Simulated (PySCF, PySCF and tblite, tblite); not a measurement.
# C₅H₄N₂: telling isomers apart by computed NMR, part 2 of 2

PySCF and tblite. Atoms count from 0. The steps go on from the part before.

## Step 11: Boltzmann average, isomer B: properties at PBE0/pcSseg-1

What the job is given:

```
{"job": {"study": "conf", "smiles": "N#C[C@H]1C[C@@H]1C#N", "search": {"seed": 7598, "n_embed": 45, "ff_keep": 10, "window": 2.5, "nmax": 6, "temps": [250, 298.15, 350], "t_ref": 298.15, "order": 0.002}, "level": {"nmr": {"xc": "PBE0", "basis": "pcSseg-1"}, "sp": {"xc": "PBE0", "basis": "def2-TZVP"}, "j": {"xc": "B3LYP", "basis": {"default": "6-31G*", "H": "pcJ-1"}, "nuclei": ["H", "F", "P", "Si", "B"]}}, "kind": "conf"}, "charge": 0, "multiplicity": 1}
N      2.959673     0.646488    -0.302059
C      1.907863     0.198848    -0.346029
C      0.594518    -0.343261    -0.384653
C     -0.125302    -0.613139     0.906339
C     -0.550069     0.556944     0.064865
C     -1.767463     0.480796    -0.664782
N     -2.743030     0.402043    -1.257020
H      0.412664    -1.005043    -1.224220
H      0.389305    -0.399954     1.831611
H     -0.773291    -1.476315     0.943973
H     -0.299444     1.555263     0.406012
```

Output:

```text
conformer  sym    E(xTB)   E(DFT)   G(298.15 K)  weight  dipole/D
    1     C2      0.000    0.000    0.000   1.0000    2.699

mean shielding (ppm) by class
class atoms           250 K   298.15 K      350 K
  0 N  0,6          -31.365    -31.365    -31.365
  1 C  1,5           63.418     63.418     63.418
  2 C  2,4          179.443    179.443    179.443
  3 C  3            168.169    168.169    168.169
  4 H  7,10          30.046     30.046     30.046
  5 H  8,9           30.293     30.293     30.293
```

Wall time 25 s (1 thread of Arm Neoverse V2, shared host). This counts the runs that the step sums up.

The search (ETKDG and KDG, MMFF94s, GFN2-xTB) embedded 45 structures, kept 1 distinct ones after the force field and 1 after xTB; 1 was carried on (window 2.5 kcal/mol at the search's own energies). Energies: PBE0/def2-TZVP with D3(BJ).

Conformer by conformer (298 K):

```
no.  group  mirror pair  ΔE xTB  ΔE DFT    ΔG  weight (%)  μ (D)     A, B, C (GHz)
  1     C2           no    0.00    0.00  0.00       100.0   2.70  8.46, 1.50, 1.37
```

Energies in kcal/mol. ΔG holds xTB vibrations and rotation, symmetry numbers and mirror pairs.

Shifts against references run at the same level (1H TMS 31.72, 15N NH3 267.7, 13C TMS 186.9 ppm of shielding), by class of atoms, at 298 K:

```
  atoms                               environment  average
 C1, C5                            nitrile carbon    123.5
     C3                three-membered-ring carbon     18.8
 C2, C4                three-membered-ring carbon      7.5
H7, H10  hydrogen on a three-membered-ring carbon     1.67
 H8, H9  hydrogen on a three-membered-ring carbon     1.42
 N0, N6                          nitrile nitrogen    299.1
```

Couplings (Hz, B3LYP/6-31G*+pcJ-1; one pair named for each class), from conformers that hold 100 % of the weight:

```
  pair  bonds  average
 H8–H9      2     -7.7
 H7–H9      3     10.5
 H7–H8      3      6.1
H7–H10      3      4.4
```

Effective distances for nuclear Overhauser effects, ⟨r⁻⁶⟩^(−1/6) over all pairs of two classes (Å): H7···H8 2.71.

## Step 12: Shieldings, isomer A, conformer 1: OLYP/cc-pVDZ

What the job is given:

```
{"job": {"xc": "OLYP", "basis": "cc-pVDZ", "grid": 3, "kind": "nmr", "pop": false}, "charge": 0, "multiplicity": 1}
N      1.945849    -1.672992    -1.139450
C      1.080893    -1.294647    -0.486279
C     -0.009425    -0.835185     0.326600
C     -1.128712    -0.068339    -0.315801
C     -0.172926     0.651369     0.590859
C      0.764648     1.579301     0.024690
N      1.504989     2.331293    -0.427380
H     -0.261193    -1.496765     1.151085
H     -1.057498     0.128286    -1.378184
H     -2.133786    -0.243229     0.046538
H     -0.527413     0.923579     1.581359
```

Output:

```text
coarse grid: 10040 points
cycle   1  E = -302.2042926282  dE =  1.027e+00  |g| = 5.962e-01  |ddm| = 7.054e+00
cycle   2  E = -301.5351981463  dE =  6.691e-01  |g| = 1.758e+00  |ddm| = 3.138e+00
cycle   3  E = -302.2788070200  dE = -7.436e-01  |g| = 2.474e-01  |ddm| = 2.357e+00
cycle   4  E = -302.2943675529  dE = -1.556e-02  |g| = 5.061e-02  |ddm| = 4.817e-01
cycle   5  E = -302.2948938272  dE = -5.263e-04  |g| = 2.109e-02  |ddm| = 1.053e-01
cycle   6  E = -302.2950117767  dE = -1.179e-04  |g| = 4.514e-03  |ddm| = 4.264e-02
cycle   7  E = -302.2950172542  dE = -5.478e-06  |g| = 1.101e-03  |ddm| = 8.528e-03
final grid: 137632 points
cycle   8  E = -302.3041060064  dE = -5.081e-05  |g| = 1.014e-02  |ddm| = 9.434e-02
cycle   9  E = -302.3040514660  dE =  5.454e-05  |g| = 1.792e-02  |ddm| = 4.646e-02
cycle  10  E = -302.3041187809  dE = -6.731e-05  |g| = 8.216e-03  |ddm| = 3.002e-02
cycle  11  E = -302.3041338621  dE = -1.508e-05  |g| = 8.507e-04  |ddm| = 1.001e-02
cycle  12  E = -302.3041340422  dE = -1.801e-07  |g| = 1.876e-04  |ddm| = 1.674e-03
cycle  13  E = -302.3041340464  dE = -4.187e-09  |g| = 1.426e-04  |ddm| = 3.775e-04
cycle  14  E = -302.3041340507  dE = -4.266e-09  |g| = 3.679e-05  |ddm| = 1.938e-04
cycle  15  E = -302.3041340510  dE = -3.133e-10  |g| = 9.097e-06  |ddm| = 5.757e-05
converged SCF energy = -302.3041340510

GIAO shielding tensors (ppm)
atom      isotropic    diamagn.    paramagn.     s11        s22        s33       span
  0 N        5.063     343.353    -338.289   -156.910   -140.318    312.418    469.328
  1 C       89.790     262.200    -172.409    -12.475     -7.735    289.581    302.056
  2 C      184.309     249.956     -65.647    156.898    176.608    219.423     62.525
  3 C      177.013     249.491     -72.478    150.613    178.493    201.933     51.320
  4 C      184.304     249.954     -65.650    156.888    176.602    219.422     62.534
  5 C       89.788     262.201    -172.413    -12.479     -7.738    289.582    302.061
  6 N        5.046     343.353    -338.307   -156.924   -140.349    312.411    469.336
  7 H       30.294      29.754       0.540     23.599     27.726     39.556     15.957
  8 H       30.502      31.606      -1.104     26.132     28.224     37.150     11.019
  9 H       30.654      29.689       0.965     25.597     26.649     39.717     14.120
 10 H       30.293      29.755       0.538     23.598     27.727     39.555     15.957
```

Wall time 13 s (1 thread of Arm Neoverse V2, shared host).

In short: HOMO -7.45 eV, LUMO -0.91 eV; dipole 5.86 D.

## Step 13: Boltzmann average, isomer A: properties at OLYP/cc-pVDZ

What the job is given:

```
{"job": {"study": "conf", "smiles": "N#C[C@@H]1C[C@@H]1C#N", "search": {"seed": 7598, "n_embed": 45, "ff_keep": 10, "window": 2.5, "nmax": 6, "temps": [250, 298.15, 350], "t_ref": 298.15, "order": 0.002}, "level": {"nmr": {"xc": "OLYP", "basis": "cc-pVDZ", "grid": 3}, "alter": {"geometry": "GFN1-xTB"}, "change": "OLYP/cc-pVDZ; grid level 3; GFN1-xTB geometries"}, "kind": "conf"}, "charge": 0, "multiplicity": 1}
N      1.945849    -1.672992    -1.139450
C      1.080893    -1.294647    -0.486279
C     -0.009425    -0.835185     0.326600
C     -1.128712    -0.068339    -0.315801
C     -0.172926     0.651369     0.590859
C      0.764648     1.579301     0.024690
N      1.504989     2.331293    -0.427380
H     -0.261193    -1.496765     1.151085
H     -1.057498     0.128286    -1.378184
H     -2.133786    -0.243229     0.046538
H     -0.527413     0.923579     1.581359
```

Output:

```text
conformer  sym    E(xTB)   E(DFT)   G(298.15 K)  weight  dipole/D
    1     Cs      0.000    0.000    0.000   1.0000    5.858

mean shielding (ppm) by class
class atoms           250 K   298.15 K      350 K
  0 N  0,6            5.055      5.055      5.055
  1 C  1,5           89.789     89.789     89.789
  2 C  2,4          184.306    184.306    184.306
  3 C  3            177.013    177.013    177.013
  4 H  7,10          30.294     30.294     30.294
  5 H  8             30.502     30.502     30.502
  6 H  9             30.654     30.654     30.654
```

Wall time 13 s (1 thread of Arm Neoverse V2, shared host). This counts the runs that the step sums up.

Against the first level, at 298 K (shieldings, ppm; largest changes first):

```
  atoms  PBE0/pcSseg-1  OLYP/cc-pVDZ  change
 N0, N6          -37.2           5.1   +42.2
 C1, C5           65.2          89.8   +24.6
     C3          168.7         177.0    +8.3
 C2, C4          180.0         184.3    +4.3
     H9          30.40         30.65   +0.26
H7, H10          30.09         30.29   +0.20
     H8          30.36         30.50   +0.15
```

Weights: from PBE0/def2-TZVP energies 1: 100 %; from OLYP/cc-pVDZ energies 1: 100 % (with a dispersion term where the level has one and the same thermal terms, so they don't follow from the SCF energies alone). Times: 26 s and 13 s.

## Step 14: The test of assignment

What the job is given:

```
{"job": {"study": "set", "relation": "diastereomers", "members": [{"smiles": "[N:1]#[C:2][C@@H:3]1[CH2:4][C@@H:5]1[C:6]#[N:7]"}, {"smiles": "[N:1]#[C:2][C@H:3]1[CH2:4][C@@H:5]1[C:6]#[N:7]"}], "charge": 0, "search": {"seed": 7598, "n_embed": 45, "ff_keep": 10, "window": 2.5, "nmax": 6, "temps": [250, 298.15, 350], "t_ref": 298.15, "order": 0.002}, "level": {"nmr": {"xc": "PBE0", "basis": "pcSseg-1"}, "sp": {"xc": "PBE0", "basis": "def2-TZVP"}, "j": {"xc": "B3LYP", "basis": {"default": "6-31G*", "H": "pcJ-1"}, "nuclei": ["H", "F", "P", "Si", "B"]}}, "dp4": {"C": [1.5, 10], "H": [0.2, 10]}, "second_levels": [{"nmr": {"xc": "OLYP", "basis": "cc-pVDZ", "grid": 3}, "wide": true, "alter": {"geometry": "GFN1-xTB"}, "change": "OLYP/cc-pVDZ; grid level 3; GFN1-xTB geometries"}], "kind": "set"}, "charge": 0, "multiplicity": 1}
N      1.935134    -1.659485    -1.131692
C      1.073503    -1.284040    -0.480568
C     -0.009828    -0.836958     0.327179
C     -1.128947    -0.068070    -0.317117
C     -0.174086     0.653044     0.592236
C      0.759524     1.566294     0.026271
N      1.498033     2.313237    -0.425379
H     -0.244403    -1.509745     1.144758
H     -1.054095     0.128917    -1.377041
H     -2.134814    -0.241663     0.034660
H     -0.514596     0.941140     1.580732
```

Output:

```text
isomer  G rel   conformers  SMILES
A     1.152      1   N#C[C@@H]1C[C@@H]1C#N
B     0.000      1   N#C[C@H]1C[C@@H]1C#N

signals of isomer A at the second level: probabilities [0.55657, 0.44343]
```

The 2 candidates (diastereomers), with energies and dipoles from their ensembles above, at 298 K; shieldings at PBE0/pcSseg-1:

```
isomer                 SMILES  conformers    ΔE    ΔG  μ rms (D)
     A  N#C[C@@H]1C[C@@H]1C#N           1  1.53  1.15       6.49
     B   N#C[C@H]1C[C@@H]1C#N           1  0.00  0.00       2.70
```

Energies in kcal/mol.

The signals of isomer A, computed at a second level (OLYP/cc-pVDZ on GFN1-xTB geometries), stand in for a spectrum. The test takes 5 C values, 4 H values (hydrogens on carbon alone). Each candidate's shieldings are matched to them by assigned atoms (like hydrogens of one group may swap) by a straight-line fit, or by a shift alone where signals are few or close (slope 1; a small slope inflates the errors), and the errors are weighed by Student-t tails (C: width 1.5 ppm, H: width 0.2 ppm).

```
candidate  C slope  C mean error  C largest  H slope  H mean error  H largest  P(C)  P(H)  P(all)
        A     1.21           0.6        1.4     1.00          0.03       0.06  46.8  58.8    55.7
        B     1.22           0.5        1.3     1.00          0.05       0.10  53.2  41.2    44.3
```

Errors in ppm, probabilities in per cent.

## Step 15: Outcome

The summary covers parts 1 to 2.

| quantity | value |
| --- | --- |
| conformers, isomer A | 1; the first in weight is no. 1 (Cs), 100 % at 298 K |
| root-mean-square dipole, isomer A | 6.49 D |
| averaged 13C shifts, isomer A (PBE0/pcSseg-1) | 121.8, 18.2, 6.9 ppm |
| averaged 1H shifts, isomer A (PBE0/pcSseg-1) | 1.62, 1.36, 1.32 ppm |
| conformers, isomer B | 1; the first in weight is no. 1 (C2), 100 % at 298 K |
| root-mean-square dipole, isomer B | 2.70 D |
| averaged 13C shifts, isomer B (PBE0/pcSseg-1) | 123.5, 18.8, 7.5 ppm |
| averaged 1H shifts, isomer B (PBE0/pcSseg-1) | 1.67, 1.42 ppm |
| lowest in free energy | isomer B |
| signals of A (OLYP/cc-pVDZ on GFN1-xTB geometries) | best fit A, 56 % |

**Reading.** The search found one conformer for isomer A in the window, so the averages are its own values. The search found one conformer for isomer B in the window, so the averages are its own values. Between PBE0/pcSseg-1 and OLYP/cc-pVDZ, N0 of isomer A changes most, by 42.2 ppm of raw shielding (the geometries differ too). The test names the right isomer, A, with 56 %, which is no clear verdict. The stand-in spectrum is computed, so it shares conformers and some errors with the candidates; a measured one would test harder.
